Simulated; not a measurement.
**CH5AlFGaO: two torsions**

A grid of calculations on CH5AlFGaO, SMILES [OH][Al]([GaH2])[CH2]F, to see where the energy is lowest and how it rises around there.

Program: an electronic-structure code. Level of theory: RKS BHLYP-D4/def2-SVP. These are calculated values, not measurements.

## 1. Where the work starts

SMILES `[OH][Al]([GaH2])[CH2]F`, 10 atoms, charge 0, spin multiplicity 1.

Atoms are counted from 1 here; the program's logs count them from 0.

Bond lengths: O1–Al2 1.682 Å, O1–H6 0.958 Å, Al2–Ga3 2.487 Å, Al2–C4 2.023 Å, Ga3–H7 1.591 Å, Ga3–H8 1.591 Å, C4–F5 1.462 Å, C4–H9 1.111 Å, C4–H10 1.111 Å. Angles: Al2–O1–H6 177.0°, O1–Al2–Ga3 146.2°, O1–Al2–C4 124.5°, Ga3–Al2–C4 89.3°, Al2–Ga3–H7 121.7°, Al2–Ga3–H8 121.8°, H7–Ga3–H8 116.4°, Al2–C4–F5 96.7°, Al2–C4–H9 118.9°, Al2–C4–H10 119.0°, F5–C4–H9 106.1°, F5–C4–H10 106.1°, H9–C4–H10 107.8°.

As a file:

| atom | x (Å) | y (Å) | z (Å) |
| --- | --- | --- | --- |
| O1 | -2.60951 | 0.10294 | 0.05715 |
| Al2 | -0.94208 | -0.11424 | 0.02822 |
| Ga3 | 0.92930 | -1.75232 | 0.04879 |
| C4 | 0.40758 | 1.38977 | -0.06606 |
| F5 | 1.60306 | 0.54868 | -0.05462 |
| H6 | -3.55136 | 0.27636 | 0.07515 |
| H7 | 1.56245 | -2.31448 | -1.29827 |
| H8 | 1.62529 | -2.21349 | 1.40299 |
| H9 | 0.46820 | 1.99848 | -0.99341 |
| H10 | 0.50705 | 2.07830 | 0.80006 |

This geometry comes from a loose relaxation at PBE in a small basis, which is not shown.

## 2. Relaxing the molecule

The input, input.yaml:

```yaml
crystal:
  periodic: [false, false, false]
  atoms:
    - { symbol: O, position_ang: [-2.609512, 0.102942, 0.057145] }
    - { symbol: Al, position_ang: [-0.942081, -0.114244, 0.028224] }
    - { symbol: Ga, position_ang: [0.929303, -1.75232, 0.048786] }
    - { symbol: C, position_ang: [0.407583, 1.389772, -0.066056] }
    - { symbol: F, position_ang: [1.603059, 0.54868, -0.054622] }
    - { symbol: H, position_ang: [-3.551357, 0.27636, 0.075155] }
    - { symbol: H, position_ang: [1.562449, -2.314482, -1.298265] }
    - { symbol: H, position_ang: [1.625292, -2.213489, 1.402992] }
    - { symbol: H, position_ang: [0.4682, 1.998477, -0.993414] }
    - { symbol: H, position_ang: [0.507054, 2.078304, 0.800056] }
basis:
  gaussian: { orbitals: def2-SVP }
hamiltonian:
  xc: { name: BHLYP }
  dispersion: d4
output:
  forces: true
relax:
  f_tol: 0.003
  max_steps: 120
```

Launch:

```console
> dft run input.yaml --threads 1 --pin off --max-ram 2560MiB --backend cpu --events-out ev --progress --plain --runs-dir out
```

Standard output, shortened:

```text
Warning: RAYON_NUM_THREADS=1 ignored (pool sized by the plan → 1); use --threads N
[...]
Functional definition: BHLYP
[...]
1218 factors; integrals over basis functions are off by at most 3.9e-4 eV
[...]
mean field -64841.05960126 eV, -2382.8649894974 hartree, gradient 3.9e-5 eV, S^2 0.000000; 0 other end points of the search recorded, 0 dependent functions left out
[...]
reference -64841.05979340 eV, -2382.8649965584 hartree; 36, 36 occupied and 81, 81 virtual orbitals, 1218 factors
relax step   1: F+E_penalty+E_count = -64841.34308515 eV  Δ(F+E_penalty+E_count) = +0.000e0 eV  max|allowed force component| = 9.706e-1 eV/Å  Δτ_max = 0.0000 Å  (28 SCF iters, accepted)
[...]
relax step   7: F+E_penalty+E_count = -64841.38809366 eV  Δ(F+E_penalty+E_count) = -3.059e-5 eV  max|allowed force component| = 8.681e-3 eV/Å  Δτ_max = 0.0070 Å  (25 SCF iters, accepted)
[...]
relax step   8: F+E_penalty+E_count = -64841.38810483 eV  Δ(F+E_penalty+E_count) = -1.117e-5 eV  max|allowed force component| = 2.248e-3 eV/Å  Δτ_max = 0.0015 Å  (22 SCF iters, accepted)
1218 factors; integrals over basis functions are off by at most 3.8e-4 eV
[...]
mean field -64841.10389714 eV, -2382.8666173412 hartree, gradient 6.5e-5 eV, S^2 0.000000; 1 other end points of the search recorded, 0 dependent functions left out
[...]
reference -64841.10408867 eV, -2382.8666243798 hartree; 36, 36 occupied and 81, 81 virtual orbitals, 1218 factors
Total energy: -64841.38829636 eV, -2382.8770688197 hartree
Atom 0 at    -2.567399     0.105171     0.055623 Å, force    -0.000563    -0.002248     0.001160 eV/Å
Atom 1 at    -0.922731    -0.108910     0.025894 Å, force    -0.000141     0.000784    -0.000420 eV/Å
Atom 2 at     0.917778    -1.772311     0.049571 Å, force     0.000332    -0.000305     0.000127 eV/Å
Atom 3 at     0.400073     1.390925    -0.065674 Å, force    -0.000200     0.001699    -0.000091 eV/Å
Atom 4 at     1.589889     0.593243    -0.060974 Å, force    -0.000395    -0.000812    -0.000002 eV/Å
Atom 5 at    -3.492131     0.277533     0.073177 Å, force     0.000905     0.001458    -0.000798 eV/Å
Atom 6 at     1.544997    -2.329132    -1.282293 Å, force     0.000032    -0.000115     0.000022 eV/Å
Atom 7 at     1.607235    -2.222186     1.391071 Å, force     0.000102    -0.000015    -0.000116 eV/Å
Atom 8 at     0.440577     1.996960    -0.975581 Å, force    -0.000013    -0.000183     0.000413 eV/Å
Atom 9 at     0.481702     2.068708     0.789187 Å, force    -0.000059    -0.000263    -0.000294 eV/Å
Dipole moment:    -0.729868     0.405807     0.001855 e Å
```

It took 47 s on 1 thread of Intel Xeon 6975P-C (Granite Rapids), shared host; peak memory 0.33 GiB.

Step by step:

| step | energy from step 1 (eV) | largest force component (eV/Å) |
| --- | --- | --- |
| 1 | 0.0000 | 0.9706 |
| 2 | -0.0384 | 0.3558 |
| 3 | -0.0437 | 0.1086 |
| 4 | -0.0443 | 0.0319 |
| 5 | -0.0447 | 0.0411 |
| 6 | -0.0450 | 0.0252 |
| 7 | -0.0450 | 0.0087 |
| 8 | -0.0450 | 0.0022 |

Bonds that changed most:

| bond | before (Å) | after (Å) | change (Å) |
| --- | --- | --- | --- |
| C4–F5 | 1.462 | 1.432 | -0.029 |
| O1–Al2 | 1.682 | 1.659 | -0.023 |
| Al2–C4 | 2.023 | 2.002 | -0.021 |
| Ga3–H7 | 1.591 | 1.574 | -0.017 |
| O1–H6 | 0.958 | 0.941 | -0.017 |
| C4–H9 | 1.111 | 1.094 | -0.017 |
| Ga3–H8 | 1.591 | 1.574 | -0.017 |
| C4–H10 | 1.111 | 1.094 | -0.017 |

## 3. The grid

First coordinate, dihedral C4–Al2–Ga3–H7: 10 values from −180 to 144 °, periodic. Second coordinate, dihedral Ga3–Al2–C4–F5: 10 values from −180 to 144 °, periodic.

Nothing else is relaxed (all other coordinates rigid). Energies count from the relaxed molecule at the same level. Points are written as (first, second).

Below, 3 of the grid's runs; all are launched alike.

## 4. The run at (−180°, −72°)

The input, input.yaml:

```yaml
crystal:
  periodic: [false, false, false]
  atoms:
    - { symbol: O, position_ang: [-2.567399, 0.105171, 0.055623] }
    - { symbol: Al, position_ang: [-0.922731, -0.10891, 0.025894] }
    - { symbol: Ga, position_ang: [0.917778, -1.772311, 0.049571] }
    - { symbol: C, position_ang: [0.400073, 1.390925, -0.065674] }
    - { symbol: F, position_ang: [0.885506, 1.296277, 1.278713] }
    - { symbol: H, position_ang: [-3.492131, 0.277533, 0.073177] }
    - { symbol: H, position_ang: [0.632651, -3.318679, 0.118582] }
    - { symbol: H, position_ang: [2.420554, -1.34405, -0.139152] }
    - { symbol: H, position_ang: [1.272886, 1.278761, -0.715647] }
    - { symbol: H, position_ang: [0.025303, 2.411734, -0.18541] }
basis:
  gaussian: { orbitals: def2-SVP }
hamiltonian:
  xc: { name: BHLYP }
  dispersion: d4
output:
  forces: true
```

Launch:

```console
> dft run input.yaml --threads 1 --pin off --max-ram 2560MiB --backend cpu --events-out ev --progress --plain --runs-dir out
```

Standard output, shortened:

```text
Warning: RAYON_NUM_THREADS=1 ignored (pool sized by the plan → 1); use --threads N
[...]
Functional definition: BHLYP
[...]
1144 factors; integrals over basis functions are off by at most 1.5e-3 eV
[...]
mean field -64840.55331735 eV, -2382.8463839072 hartree, gradient 4.3e-5 eV, S^2 0.000000; 0 other end points of the search recorded, 0 dependent functions left out
[...]
reference -64840.55350459 eV, -2382.8463907881 hartree; 36, 36 occupied and 81, 81 virtual orbitals, 1144 factors
Total energy: -64840.83553025 eV, -2382.8567550397 hartree
Atom 0 at    -2.567399     0.105171     0.055623 Å, force     0.159960    -0.135112    -0.021587 eV/Å
Atom 1 at    -0.922731    -0.108910     0.025894 Å, force     0.760156     0.569342    -0.135791 eV/Å
Atom 2 at     0.917778    -1.772311     0.049571 Å, force    -0.327216    -0.875290     0.126445 eV/Å
Atom 3 at     0.400073     1.390925    -0.065674 Å, force    -0.495330     0.778131     0.510854 eV/Å
Atom 4 at     0.885506     1.296277     1.278713 Å, force    -0.195361    -0.208422    -0.488239 eV/Å
Atom 5 at    -3.492131     0.277533     0.073177 Å, force    -0.000011    -0.006385     0.029487 eV/Å
Atom 6 at     0.632651    -3.318679     0.118582 Å, force     0.215943    -0.222489     0.038820 eV/Å
Atom 7 at     2.420554    -1.344050    -0.139152 Å, force    -0.113563     0.100087     0.010961 eV/Å
Atom 8 at     1.272886     1.278761    -0.715647 Å, force    -0.103299    -0.124272    -0.098611 eV/Å
Atom 9 at     0.025303     2.411734    -0.185410 Å, force     0.098722     0.124411     0.027662 eV/Å
Dipole moment:    -0.597431     0.142249    -0.321659 e Å
```

It took 5 s on 1 thread of Intel Xeon 6975P-C (Granite Rapids), shared host; peak memory 0.3 GiB.

On the map this point reads 12.7 kcal/mol.

## 5. The run at (−144°, −144°)

The input, input.yaml:

```yaml
crystal:
  periodic: [false, false, false]
  atoms:
    - { symbol: O, position_ang: [-2.567399, 0.105171, 0.055623] }
    - { symbol: Al, position_ang: [-0.922731, -0.10891, 0.025894] }
    - { symbol: Ga, position_ang: [0.917778, -1.772311, 0.049571] }
    - { symbol: C, position_ang: [0.400073, 1.390925, -0.065674] }
    - { symbol: F, position_ang: [-0.317718, 2.32515, 0.749174] }
    - { symbol: H, position_ang: [-3.492131, 0.277533, 0.073177] }
    - { symbol: H, position_ang: [0.785606, -3.160803, -0.679768] }
    - { symbol: H, position_ang: [2.322542, -1.440876, 0.677384] }
    - { symbol: H, position_ang: [1.376318, 1.256222, 0.409352] }
    - { symbol: H, position_ang: [0.563792, 1.88538, -1.02773] }
basis:
  gaussian: { orbitals: def2-SVP }
hamiltonian:
  xc: { name: BHLYP }
  dispersion: d4
output:
  forces: true
```

Launch:

```console
> dft run input.yaml --threads 1 --pin off --max-ram 2560MiB --backend cpu --events-out ev --progress --plain --runs-dir out
```

Standard output, shortened:

```text
Warning: RAYON_NUM_THREADS=1 ignored (pool sized by the plan → 1); use --threads N
[...]
Functional definition: BHLYP
[...]
1144 factors; integrals over basis functions are off by at most 1.1e-3 eV
[...]
mean field -64840.35598375 eV, -2382.8391320309 hartree, gradient 8.0e-5 eV, S^2 0.000000; 0 other end points of the search recorded, 0 dependent functions left out
[...]
reference -64840.35617058 eV, -2382.8391388968 hartree; 36, 36 occupied and 81, 81 virtual orbitals, 1144 factors
Total energy: -64840.63216434 eV, -2382.8492814804 hartree
Atom 0 at    -2.567399     0.105171     0.055623 Å, force     0.348161    -0.188651    -0.080559 eV/Å
Atom 1 at    -0.922731    -0.108910     0.025894 Å, force     0.822811     0.284157     0.109464 eV/Å
Atom 2 at     0.917778    -1.772311     0.049571 Å, force    -0.525049    -1.025199     0.173080 eV/Å
Atom 3 at     0.400073     1.390925    -0.065674 Å, force    -1.441187     1.176033     0.259063 eV/Å
Atom 4 at    -0.317718     2.325150     0.749174 Å, force     0.435419    -0.041975    -0.172847 eV/Å
Atom 5 at    -3.492131     0.277533     0.073177 Å, force     0.019630     0.054002     0.025084 eV/Å
Atom 6 at     0.785606    -3.160803    -0.679768 Å, force     0.268467    -0.142725    -0.148840 eV/Å
Atom 7 at     2.322542    -1.440876     0.677384 Å, force    -0.059447     0.099994    -0.020140 eV/Å
Atom 8 at     1.376318     1.256222     0.409352 Å, force    -0.004802    -0.242142    -0.022306 eV/Å
Atom 9 at     0.563792     1.885380    -1.027730 Å, force     0.135997     0.026507    -0.121998 eV/Å
Dipole moment:    -0.314121    -0.109844    -0.185940 e Å
```

Wall time 5.4 s (1 thread of Intel Xeon 6975P-C (Granite Rapids), shared host); peak memory 0.3 GiB.

That is 17.4 kcal/mol from the zero.

## 6. Point (−72°, 0°)

The input, input.yaml:

```yaml
crystal:
  periodic: [false, false, false]
  atoms:
    - { symbol: O, position_ang: [-2.567399, 0.105171, 0.055623] }
    - { symbol: Al, position_ang: [-0.922731, -0.10891, 0.025894] }
    - { symbol: Ga, position_ang: [0.917778, -1.772311, 0.049571] }
    - { symbol: C, position_ang: [0.400073, 1.390925, -0.065674] }
    - { symbol: F, position_ang: [1.589876, 0.59322, -0.061552] }
    - { symbol: H, position_ang: [-3.492131, 0.277533, 0.073177] }
    - { symbol: H, position_ang: [1.778001, -2.070637, -1.234304] }
    - { symbol: H, position_ang: [1.371914, -2.48274, 1.378635] }
    - { symbol: H, position_ang: [0.440311, 1.997204, -0.97543] }
    - { symbol: H, position_ang: [0.481976, 2.068476, 0.789345] }
basis:
  gaussian: { orbitals: def2-SVP }
hamiltonian:
  xc: { name: BHLYP }
  dispersion: d4
output:
  forces: true
```

Launch:

```console
> dft run input.yaml --threads 1 --pin off --max-ram 2560MiB --backend cpu --events-out ev --progress --plain --runs-dir out
```

Standard output, shortened:

```text
Warning: RAYON_NUM_THREADS=1 ignored (pool sized by the plan → 1); use --threads N
[...]
Functional definition: BHLYP
[...]
1146 factors; integrals over basis functions are off by at most 1.4e-3 eV
[...]
mean field -64841.05797223 eV, -2382.8649296320 hartree, gradient 4.1e-5 eV, S^2 0.000000; 0 other end points of the search recorded, 0 dependent functions left out
[...]
reference -64841.05816346 eV, -2382.8649366594 hartree; 36, 36 occupied and 81, 81 virtual orbitals, 1146 factors
Total energy: -64841.34239069 eV, -2382.8753818175 hartree
Atom 0 at    -2.567399     0.105171     0.055623 Å, force     0.000485    -0.006413     0.005691 eV/Å
Atom 1 at    -0.922731    -0.108910     0.025894 Å, force     0.006724     0.025859    -0.116962 eV/Å
Atom 2 at     0.917778    -1.772311     0.049571 Å, force     0.008458    -0.049108    -0.097359 eV/Å
Atom 3 at     0.400073     1.390925    -0.065674 Å, force     0.024855    -0.006116     0.028181 eV/Å
Atom 4 at     1.589876     0.593220    -0.061552 Å, force    -0.027924     0.078001     0.137926 eV/Å
Atom 5 at    -3.492131     0.277533     0.073177 Å, force     0.000618     0.000728     0.001706 eV/Å
Atom 6 at     1.778001    -2.070637    -1.234304 Å, force    -0.105604    -0.103970    -0.006507 eV/Å
Atom 7 at     1.371914    -2.482740     1.378635 Å, force     0.099625     0.054266     0.045962 eV/Å
Atom 8 at     0.440311     1.997204    -0.975430 Å, force    -0.010157    -0.004230     0.001220 eV/Å
Atom 9 at     0.481976     2.068476     0.789345 Å, force     0.002919     0.010982     0.000143 eV/Å
Dipole moment:    -0.730057     0.405431     0.000454 e Å
```

It took 7.2 s on 1 thread of Intel Xeon 6975P-C (Granite Rapids), shared host; peak memory 0.29 GiB.

Energy on the map's scale: 1.1 kcal/mol.

## 7. The map

100 points were computed. Energies in kcal/mol, from the relaxed molecule at the same level:

```tsv
dihedral Ga3–Al2–C4–F5 (°) ↓, dihedral C4–Al2–Ga3–H7 (°) →	−180	−144	−108	−72	−36	0	36	72	108	144
144	19.1	17.1	14.7	14.7	17.0	18.9	17.9	16.3	16.3	18.1
108	17.4	15.7	12.9	12.5	14.8	17.0	16.3	14.3	14.1	15.9
72	13.2	11.4	9.6	10.0	11.9	12.8	11.9	10.7	11.2	12.9
36	13.9	7.3	3.4	6.4	13.0	13.3	7.4	4.2	7.1	13.4
0	19.9	12.9	2.0	1.1	10.8	20.0	12.4	2.4	1.5	10.4
−36	12.5	13.7	7.4	3.4	6.3	13.0	14.1	8.0	4.3	6.5
−72	12.7	12.2	10.2	9.5	11.0	13.0	13.1	11.4	10.6	11.6
−108	17.1	15.2	12.7	12.6	15.2	17.3	16.3	14.3	14.1	16.0
−144	18.9	17.4	14.9	14.5	16.6	18.9	18.4	16.5	16.1	17.6
−180	19.5	18.0	16.0	15.8	17.7	19.4	19.0	17.6	17.4	18.8
```

The largest force on an atom (eV/Å) at each point:

| dihedral Ga3–Al2–C4–F5 (°) ↓, dihedral C4–Al2–Ga3–H7 (°) → | −180 | −144 | −108 | −72 | −36 | 0 | 36 | 72 | 108 | 144 |
| --- | --- | --- | --- | --- | --- | --- | --- | --- | --- | --- |
| 144 | 2.00 | 2.00 | 1.89 | 1.81 | 1.86 | 1.99 | 2.03 | 1.96 | 1.89 | 1.92 |
| 108 | 1.47 | 1.44 | 1.39 | 1.35 | 1.37 | 1.45 | 1.47 | 1.45 | 1.43 | 1.44 |
| 72 | 1.08 | 1.07 | 0.98 | 0.94 | 0.97 | 1.04 | 1.08 | 1.19 | 1.25 | 1.20 |
| 36 | 0.90 | 0.73 | 0.53 | 0.59 | 0.94 | 0.85 | 0.69 | 0.75 | 0.97 | 1.11 |
| 0 | 1.71 | 1.12 | 0.24 | 0.16 | 0.94 | 1.72 | 1.02 | 0.52 | 0.49 | 0.85 |
| −36 | 0.79 | 0.98 | 0.62 | 0.52 | 0.70 | 0.83 | 1.10 | 1.00 | 0.79 | 0.67 |
| −72 | 1.05 | 0.97 | 0.94 | 0.97 | 1.05 | 1.08 | 1.19 | 1.25 | 1.21 | 1.08 |
| −108 | 1.46 | 1.39 | 1.35 | 1.38 | 1.43 | 1.47 | 1.45 | 1.43 | 1.45 | 1.47 |
| −144 | 2.00 | 1.88 | 1.81 | 1.87 | 1.98 | 2.01 | 1.93 | 1.89 | 1.94 | 2.02 |
| −180 | 2.39 | 2.29 | 2.14 | 2.13 | 2.26 | 2.38 | 2.33 | 2.22 | 2.20 | 2.31 |

## 8. What came out

| quantity | value |
| --- | --- |
| lowest point | (−72°, 0°), 1.1 kcal/mol |
| highest computed point | (0°, 0°), 18.9 kcal/mol above the lowest |
| largest force on an atom (eV/Å) | 0.16 at (−72°, 0°) to 2.39 at (−180°, −180°); 0.16 at the lowest point |
| time for the whole task | 10 min on 1 thread, shared host |

What this shows: The lowest computed point is at (−72°, 0°), 1.1 kcal/mol from the relaxed molecule at the same level. The highest computed point, (0°, 0°), lies 18.9 kcal/mol above the lowest. Between some neighbouring points the energy changes steeply; a change of electronic state there was not ruled out.
